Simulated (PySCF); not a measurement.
# CH6ClGaSi: NMR shifts at several levels of theory, part 2 of 2

PySCF 2.14.0. Atoms count from 0. Earlier steps stand in the parts before.

## 9. NMR shieldings: KT3/pcSseg-2

What the job is given:

```
{"job": {"kind": "nmr", "xc": "KT3", "basis": "pcSseg-2", "pop": false}, "charge": 0, "multiplicity": 1}
Cl    -0.270995    -2.133075     0.257686
Si    -1.322173    -0.347183    -0.277447
C     -0.022263     0.957608    -0.173837
Ga     1.595160    -0.082313     0.416535
H     -2.428407    -0.242993     0.713694
H     -1.868655    -0.621206    -1.635081
H     -0.285732     1.728380     0.566268
H      0.151334     1.430570    -1.152265
H      1.905500    -0.138154     1.952889
H      2.595778    -0.568186    -0.689020
```

Method: GIAO KT3/pcSseg-2 NMR shielding, non-relativistic, gas phase.

Log:

```text
coarse grid: 40160 points
cycle   1  E = -2729.9988691659  dE = -4.751e-01  |g| = 7.933e-01  |ddm| = 2.306e+00
cycle   2  E = -2729.8539565324  dE =  1.449e-01  |g| = 1.174e+00  |ddm| = 1.096e+00
cycle   3  E = -2730.0836962926  dE = -2.297e-01  |g| = 1.486e-01  |ddm| = 7.684e-01
cycle   4  E = -2730.0870864163  dE = -3.390e-03  |g| = 6.045e-02  |ddm| = 1.530e-01
cycle   5  E = -2730.0879964264  dE = -9.100e-04  |g| = 1.609e-02  |ddm| = 7.050e-02
cycle   6  E = -2730.0880639831  dE = -6.756e-05  |g| = 3.759e-03  |ddm| = 1.564e-02
cycle   7  E = -2730.0880662893  dE = -2.306e-06  |g| = 1.579e-03  |ddm| = 3.494e-03
final grid: 80408 points
cycle   8  E = -2730.0880890107  dE =  7.972e-07  |g| = 2.850e-03  |ddm| = 3.709e-03
cycle   9  E = -2730.0880859501  dE =  3.061e-06  |g| = 5.116e-03  |ddm| = 4.900e-03
cycle  10  E = -2730.0880904631  dE = -4.513e-06  |g| = 2.717e-04  |ddm| = 3.006e-03
cycle  11  E = -2730.0880904833  dE = -2.026e-08  |g| = 3.758e-05  |ddm| = 2.942e-04
cycle  12  E = -2730.0880904838  dE = -4.675e-10  |g| = 9.486e-06  |ddm| = 4.795e-05
converged SCF energy = -2730.0880904838

GIAO shielding tensors (ppm)
atom      isotropic    diamagn.    paramagn.     s11        s22        s33       span
  0 Cl     930.158    1150.979    -220.821    821.261    947.549   1021.663    200.401
  1 Si     353.764     878.010    -524.247    284.627    374.342    402.322    117.696
  2 C      180.401     245.199     -64.798    146.903    187.926    206.373     59.470
  3 Ga    1319.054    2642.560   -1323.506   1265.822   1271.356   1419.983    154.161
  4 H       25.690      28.005      -2.315     21.810     24.339     30.921      9.111
  5 H       25.689      27.972      -2.283     21.777     24.334     30.955      9.178
  6 H       30.392      29.418       0.974     26.759     27.239     37.178     10.419
  7 H       30.349      29.421       0.928     26.739     27.243     37.065     10.326
  8 H       25.738      28.806      -3.067     19.931     22.289     34.995     15.064
  9 H       25.740      28.793      -3.054     19.927     22.289     35.003     15.077
```

It took 40 s on 1 thread of Arm Neoverse V1, shared host; peak memory 1.1 GiB.

Key values: δ C2 0.9, Cl0 7, Si1 4.5, Ga3 400, H4 5.66, H8 5.61 ppm (means over like atoms).

## 10. Nuclear shieldings: B97-D/pcSseg-2

The job, as its differences from that of step 9:

```diff
@@ -1,2 +1,2 @@
-{"job": {"kind": "nmr", "xc": "KT3", "basis": "pcSseg-2", "pop": false}, "charge": 0, "multiplicity": 1}
+{"job": {"kind": "nmr", "xc": "B97-D", "basis": "pcSseg-2", "pop": false}, "charge": 0, "multiplicity": 1}
 Cl    -0.270995    -2.133075     0.257686
```

With the program's defaults for keys left out, this is: GIAO B97-D/pcSseg-2 NMR shielding, non-relativistic, gas phase.

Log:

```text
coarse grid: 40160 points
cycle   1  E = -2717.2251402074  dE = -4.669e-01  |g| = 1.078e+00  |ddm| = 2.329e+00
cycle   2  E = -2717.0052951660  dE =  2.198e-01  |g| = 1.667e+00  |ddm| = 1.185e+00
cycle   3  E = -2717.3386815029  dE = -3.334e-01  |g| = 1.570e-01  |ddm| = 8.476e-01
cycle   4  E = -2717.3417479659  dE = -3.066e-03  |g| = 7.283e-02  |ddm| = 1.671e-01
cycle   5  E = -2717.3431138567  dE = -1.366e-03  |g| = 1.776e-02  |ddm| = 7.872e-02
cycle   6  E = -2717.3431896507  dE = -7.579e-05  |g| = 4.311e-03  |ddm| = 1.525e-02
cycle   7  E = -2717.3431927829  dE = -3.132e-06  |g| = 1.920e-03  |ddm| = 4.431e-03
final grid: 80408 points
cycle   8  E = -2717.3432217635  dE =  1.396e-06  |g| = 3.510e-03  |ddm| = 5.008e-03
cycle   9  E = -2717.3432163864  dE =  5.377e-06  |g| = 6.302e-03  |ddm| = 6.885e-03
cycle  10  E = -2717.3432243232  dE = -7.937e-06  |g| = 3.984e-04  |ddm| = 4.147e-03
cycle  11  E = -2717.3432243639  dE = -4.069e-08  |g| = 4.693e-05  |ddm| = 4.053e-04
cycle  12  E = -2717.3432243646  dE = -7.185e-10  |g| = 1.249e-05  |ddm| = 5.974e-05
converged SCF energy = -2717.3432243646

GIAO shielding tensors (ppm)
atom      isotropic    diamagn.    paramagn.     s11        s22        s33       span
  0 Cl     924.262    1150.143    -225.881    812.853    944.812   1015.120    202.268
  1 Si     331.441     876.974    -545.534    260.691    352.381    381.250    120.558
  2 C      177.216     246.492     -69.276    142.145    185.838    203.665     61.519
  3 Ga    1246.412    2640.300   -1393.888   1173.339   1193.090   1372.807    199.468
  4 H       25.665      28.024      -2.360     21.797     24.334     30.863      9.065
  5 H       25.663      27.994      -2.330     21.764     24.330     30.896      9.132
  6 H       30.418      29.584       0.834     26.884     27.378     36.992     10.108
  7 H       30.374      29.589       0.786     26.863     27.381     36.879     10.016
  8 H       25.465      28.451      -2.986     19.623     22.077     34.696     15.073
  9 H       25.467      28.441      -2.974     19.620     22.076     34.704     15.085
```

Run time: 41 s. Hardware: 1 thread of Arm Neoverse V1, shared host; peak memory 1.1 GiB.

This run: δ C2 1.8, Cl0 2, Si1 5.1, Ga3 434, H8 5.93, H4 5.73 ppm (means over like atoms).

## 11. NMR shieldings: B3LYP/pcSseg-2

The job, as its differences from that of step 10:

```diff
@@ -1,2 +1,2 @@
-{"job": {"kind": "nmr", "xc": "B97-D", "basis": "pcSseg-2", "pop": false}, "charge": 0, "multiplicity": 1}
+{"job": {"kind": "nmr", "xc": "B3LYP", "basis": "pcSseg-2", "pop": false}, "charge": 0, "multiplicity": 1}
 Cl    -0.270995    -2.133075     0.257686
```

Method: GIAO B3LYP/pcSseg-2 NMR shielding, non-relativistic, gas phase.

Log:

```text
coarse grid: 40160 points
cycle   1  E = -2716.3787137794  dE = -4.556e-01  |g| = 1.250e+00  |ddm| = 2.283e+00
cycle   2  E = -2716.2437991423  dE =  1.349e-01  |g| = 1.735e+00  |ddm| = 9.609e-01
cycle   3  E = -2716.4970833459  dE = -2.533e-01  |g| = 1.078e-01  |ddm| = 6.105e-01
cycle   4  E = -2716.4979161443  dE = -8.328e-04  |g| = 4.145e-02  |ddm| = 8.520e-02
cycle   5  E = -2716.4983033574  dE = -3.872e-04  |g| = 5.165e-03  |ddm| = 4.115e-02
cycle   6  E = -2716.4983087584  dE = -5.401e-06  |g| = 1.507e-03  |ddm| = 5.760e-03
final grid: 80408 points
cycle   7  E = -2716.4983034225  dE =  4.838e-07  |g| = 2.055e-03  |ddm| = 2.952e-03
cycle   8  E = -2716.4983019515  dE =  1.471e-06  |g| = 3.116e-03  |ddm| = 3.859e-03
cycle   9  E = -2716.4983044929  dE = -2.541e-06  |g| = 1.465e-04  |ddm| = 2.328e-03
cycle  10  E = -2716.4983044977  dE = -4.828e-09  |g| = 2.740e-05  |ddm| = 1.332e-04
cycle  11  E = -2716.4983044979  dE = -1.687e-10  |g| = 4.264e-06  |ddm| = 2.448e-05
converged SCF energy = -2716.4983044979

GIAO shielding tensors (ppm)
atom      isotropic    diamagn.    paramagn.     s11        s22        s33       span
  0 Cl     929.314    1149.223    -219.909    817.884    947.043   1023.014    205.130
  1 Si     319.488     875.627    -556.139    247.841    341.163    369.460    121.619
  2 C      178.503     245.618     -67.115    143.058    186.972    205.479     62.421
  3 Ga    1267.649    2637.347   -1369.698   1198.109   1211.930   1392.908    194.799
  4 H       25.757      27.821      -2.063     21.887     24.344     31.041      9.155
  5 H       25.757      27.794      -2.037     21.857     24.340     31.074      9.217
  6 H       30.509      29.785       0.724     26.871     27.357     37.300     10.429
  7 H       30.466      29.791       0.676     26.853     27.358     37.189     10.336
  8 H       25.622      28.333      -2.711     19.759     22.098     35.010     15.252
  9 H       25.623      28.325      -2.702     19.755     22.097     35.018     15.263
```

Wall time 31 s (1 thread of Arm Neoverse V1, shared host); peak memory 1.1 GiB.

Key values: δ C2 0.7, Cl0 -2, Si1 5.1, Ga3 427, H8 5.77, H4 5.63 ppm (means over like atoms).

## 12. Comparing the runs: NMR shifts

Shifts (ppm), means over like atoms, with basis size and wall time:

| run | C2 | H4 | H8 | H6 | Cl0 | Si1 | Ga3 | functions | time |
| --- | --- | --- | --- | --- | --- | --- | --- | --- | --- |
| HF/pcSseg-2 | -8.1 | 5.05 | 4.90 | 0.35 | -42 | 0.4 | 306 | 269 | 21 s |
| LDA/pcSseg-2 | 3.5 | 6.24 | 6.48 | 1.26 | 22 | 11.5 | 529 | 269 | 37 s |
| PBE/pcSseg-2 | 1.8 | 5.95 | 6.04 | 1.09 | 13 | 6.8 | 456 | 269 | 42 s |
| BLYP/pcSseg-2 | 3.4 | 5.84 | 6.03 | 1.06 | 11 | 4.8 | 458 | 269 | 42 s |
| BP86/pcSseg-2 | 2.1 | 5.93 | 6.10 | 1.09 | 10 | 6.9 | 457 | 269 | 42 s |
| OPBE/pcSseg-2 | -0.8 | 5.79 | 5.67 | 0.98 | 10 | 6.2 | 394 | 269 | 40 s |
| KT2/pcSseg-2 | 2.1 | 5.93 | 6.03 | 1.12 | 12 | 7.0 | 450 | 269 | 40 s |
| KT3/pcSseg-2 | 0.9 | 5.66 | 5.61 | 0.98 | 7 | 4.5 | 400 | 269 | 40 s |
| B97-D/pcSseg-2 | 1.8 | 5.73 | 5.93 | 1.00 | 2 | 5.1 | 434 | 269 | 41 s |
| B3LYP/pcSseg-2 | 0.7 | 5.63 | 5.77 | 0.90 | -2 | 5.1 | 427 | 269 | 31 s |

## 13. What came out

This closing draws on all 2 parts.

| quantity | value |
| --- | --- |
| 13C shifts against TMS (HF/pcSseg-2) | -8.1 ppm |
| 1H shifts against TMS (HF/pcSseg-2, means over atoms taken as alike) | 5.05, 4.90, 0.35 ppm |
| 35Cl shifts against HCl (HF/pcSseg-2) | -42 ppm |
| 29Si shifts against TMS (HF/pcSseg-2) | 0.4 ppm |
| 71Ga shifts against GaH4- (HF/pcSseg-2) | 306 ppm |
| range of the shift of Ga3 | 306 to 529 ppm |

What this shows: Single values in the summary come from the first sound run of each kind (HF/pcSseg-2), which need not be the best level. At HF/pcSseg-2: Shielding is most anisotropic at Cl0 (span 165 ppm, paramagnetic term -163 ppm). Across the 10 runs the shift of Ga3 moves most, between 306 (HF/pcSseg-2) and 529 ppm (LDA/pcSseg-2). Spin-orbit coupling is left out, which matters for shieldings and couplings at and beside the heavy atoms.
